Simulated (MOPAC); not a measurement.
# C2H4F2Si (SMILES FC1C[SiH]1F), step by step, part 2 of 2

MOPAC 23.2.5. Earlier steps stand in the parts before.

## Step 7: The doublet cation: a geometry optimisation at PM3 (run 6)

input.mop

```
PM3 CYCLES=200 GNORM=0.01 DOUBLET CHARGE=1 AUX(PRECISION=6) THREADS=1
C2H4F2Si, PM3

F     -0.014884 +1    -0.608899 +1     1.972352 +1
C      0.022443 +1     0.227810 +1     0.911693 +1
C      0.857460 +1    -0.214684 +1    -0.279811 +1
Si    -0.922147 +1    -0.004546 +1    -0.679099 +1
F     -1.356241 +1     1.331749 +1    -1.415185 +1
H      0.227754 +1     1.233021 +1     1.307625 +1
H      1.631365 +1     0.484640 +1    -0.609629 +1
H      1.305326 +1    -1.212971 +1    -0.224811 +1
H     -1.802436 +1    -1.176479 +1    -0.931431 +1
```

Run with:

```sh
$ mopac input.mop
```

input.out:

```text
MOPAC v23.2.5
PM3 CALCULATION RESULTS
[...]
 *  GNORM      - EXIT WHEN GRADIENT NORM DROPS BELOW 0.010
[...]
           Empirical Formula: C2 H4 F2 Si  =     9 atoms
      MOLECULAR POINT GROUP   :   C1
[...]
 CYCLE:     1 TIME:   0.008 TIME LEFT:  2.00D  GRAD.:   156.572 HEAT:  95.77486
[...]
 CYCLE:    64 TIME:   0.004 TIME LEFT:  2.00D  GRAD.:     0.027 HEAT:  71.02211
[...]
     SCF FIELD WAS ACHIEVED
[...]
          FINAL HEAT OF FORMATION =         71.02211 KCAL/MOL =     297.15651 KJ/MOL
          COSMO AREA              =        121.09 SQUARE ANGSTROMS
          COSMO VOLUME            =        111.14 CUBIC ANGSTROMS
          GRADIENT NORM           =          0.02673          =       0.00891 PER ATOM
          IONIZATION POTENTIAL    =         13.697089 EV
          ALPHA SOMO LUMO (EV)    =        -13.697 -6.850
          BETA  SOMO LUMO (EV)    =        -16.593 -6.987
          NO. OF ALPHA ELECTRONS  =         15
          NO. OF BETA  ELECTRONS  =         14
          MOLECULAR WEIGHT        =         94.1359         POINT GROUP:  C1
[...]
                             CARTESIAN COORDINATES
   1    F        0.164924973    -0.675684381     2.141210571
   2    C        0.253180363     0.244254610     1.196971224
   3    C        0.647555911    -0.160592431    -0.166958232
   4   Si       -0.979141507    -0.035507463    -0.993213993
   5    F       -1.365963773     1.344201430    -1.556119125
   6    H        0.311863862     1.271117732     1.570258912
   7    H        1.408754355     0.528777445    -0.578260822
   8    H        1.086646732    -1.175901867    -0.214885132
   9    H       -1.954759663    -1.139948621    -1.072836452
           Empirical Formula: C2 H4 F2 Si  =     9 atoms
      MOLECULAR POINT GROUP   :   C1
[...]
              NET ATOMIC CHARGES AND DIPOLE CONTRIBUTIONS
  ATOM NO.   TYPE          CHARGE      No. of ELECS.   s-Pop       p-Pop
    1          F          -0.055813        7.0558     1.75307     5.30274
    2          C          -0.065001        4.0650     1.22793     2.83707
    3          C          -0.324288        4.3243     1.17916     3.14512
    4         Si           1.347347        2.6527     0.97405     1.67861
    5          F          -0.199206        7.1992     1.58235     5.61686
    6          H           0.137907        0.8621     0.86209
    7          H           0.120251        0.8797     0.87975
    8          H           0.126792        0.8732     0.87321
    9          H          -0.087988        1.0880     1.08799
 DIPOLE           X         Y         Z       TOTAL
 POINT-CHG.    -1.682    -0.870    -4.358     4.751
 HYBRID         0.512     0.471     0.063     0.699
 SUM           -1.170    -0.398    -4.295     4.469
[...]
                    (S**2)  =    0.761981
[...]
 * JOB ENDED NORMALLY *
[...]
```

Wall time 0.24 s (1 thread of Intel Xeon Platinum 8375C at 2.90GHz (Ice Lake), shared host).

The path in brief:

```
step  energy from the first frame kept (eV)  largest force (eV/Å)
   0                                 0.0000                4.3571
   3                                -0.5507                3.1502
   6                                -0.9416                0.7116
   9                                -0.9914                0.7116
  12                                -1.0386                0.2967
  15                                -1.0676                0.1550
  18                                -1.0720                0.0579
  21                                -1.0727                0.0198
  24                                -1.0728                0.0092
  27                                -1.0729                0.0114
  30                                -1.0732                0.0330
  33                                -1.0734                0.0059
  36                                -1.0734                0.0033
  39                                -1.0734                0.0047
  42                                -1.0734                0.0011
  45                                -1.0734                0.0012
  48                                -1.0734                0.0012
  51                                -1.0734                0.0008
  54                                -1.0734                0.0007
  57                                -1.0734                0.0008
  60                                -1.0734                0.0011
  63                                -1.0734                0.0008
```

After the run. Bond lengths: F1–C2 1.321 Å, C2–C3 1.476 Å, C3–Si4 1.829 Å, Si4–F5 1.540 Å, C2–H6 1.094 Å, C3–H7 1.106 Å, C3–H8 1.107 Å, Si4–H9 1.476 Å. Some angles: F1–C2–C3 119.2°, C2–C3–Si4 99.3°, C3–Si4–F5 116.7°, F1–C2–H6 114.4°, C3–C2–H6 123.9°, C2–C3–H7 110.9°, C2–C3–H8 113.4°, Si4–C3–H7 113.7°, Si4–C3–H8 113.3°, C3–Si4–H9 124.1°.

## Step 8: What came out

What follows sums up all 2 parts.

| quantity | value |
| --- | --- |
| run 1, PM3: dipole moment | 1.18 D |
| run 1, PM3: HOMO energy | -9.28 eV |
| run 1, PM3: LUMO energy | -0.03 eV |
| run 1, PM3: HOMO–LUMO gap | 9.26 eV |
| run 1, PM3: heat of formation | -111.2 kcal/mol |
| run 2, PM3: lowest harmonic wavenumber | 177 cm⁻¹ |
| run 2, PM3: highest harmonic wavenumber | 3161 cm⁻¹ |
| run 2, PM3: zero-point energy | 148.7 kJ/mol |
| run 4, INDO/S(14 orbitals): dipole moment | 1.44 D |
| run 4, INDO/S(14 orbitals): HOMO energy | -10.05 eV |
| run 4, INDO/S(14 orbitals): LUMO energy | 0.37 eV |
| run 4, INDO/S(14 orbitals): HOMO–LUMO gap | 10.42 eV |
| run 4, INDO/S(14 orbitals): lowest excitation energy within this active space | 5.92 eV |
| doublet cation, run 5: total energy | -45.70217 Eh |
| doublet cation, run 5: HOMO energy (over α and β) | -15.67 eV |
| doublet cation, run 5: LUMO energy (over α and β) | -8.76 eV |
| doublet cation, run 5: heat of formation | 95.8 kcal/mol |
| doublet cation, run 5: ⟨S²⟩ | 0.763 |
| doublet cation, run 6: HOMO energy (over α and β) | -13.70 eV |
| doublet cation, run 6: LUMO energy (over α and β) | -6.99 eV |
| doublet cation, run 6: heat of formation | 71.0 kcal/mol |
| doublet cation, run 6: ⟨S²⟩ | 0.762 |
| vertical ionisation energy (to the doublet cation) | 8.975 eV |
| adiabatic ionisation energy (to the doublet cation, no zero-point term) | 7.902 eV |

Removing an electron at fixed nuclei costs 8.97 eV (207 kcal/mol). The adiabatic ionisation energy (to the doublet cation, no zero-point term) is 7.90 eV (182 kcal/mol). The second species lost a bond as it relaxed, so this leads to another structure. The optimisation (run 1, PM3) took 55 steps and changed the energy by -0.200 eV. All 21 modes (run 2, PM3) are real, so the shape is a minimum at this level. The brightest of the 7 transitions from the ground state lies at 9.39 eV (132 nm, f = 0.536); the lowest, at 5.92 eV, has f = 0.017.
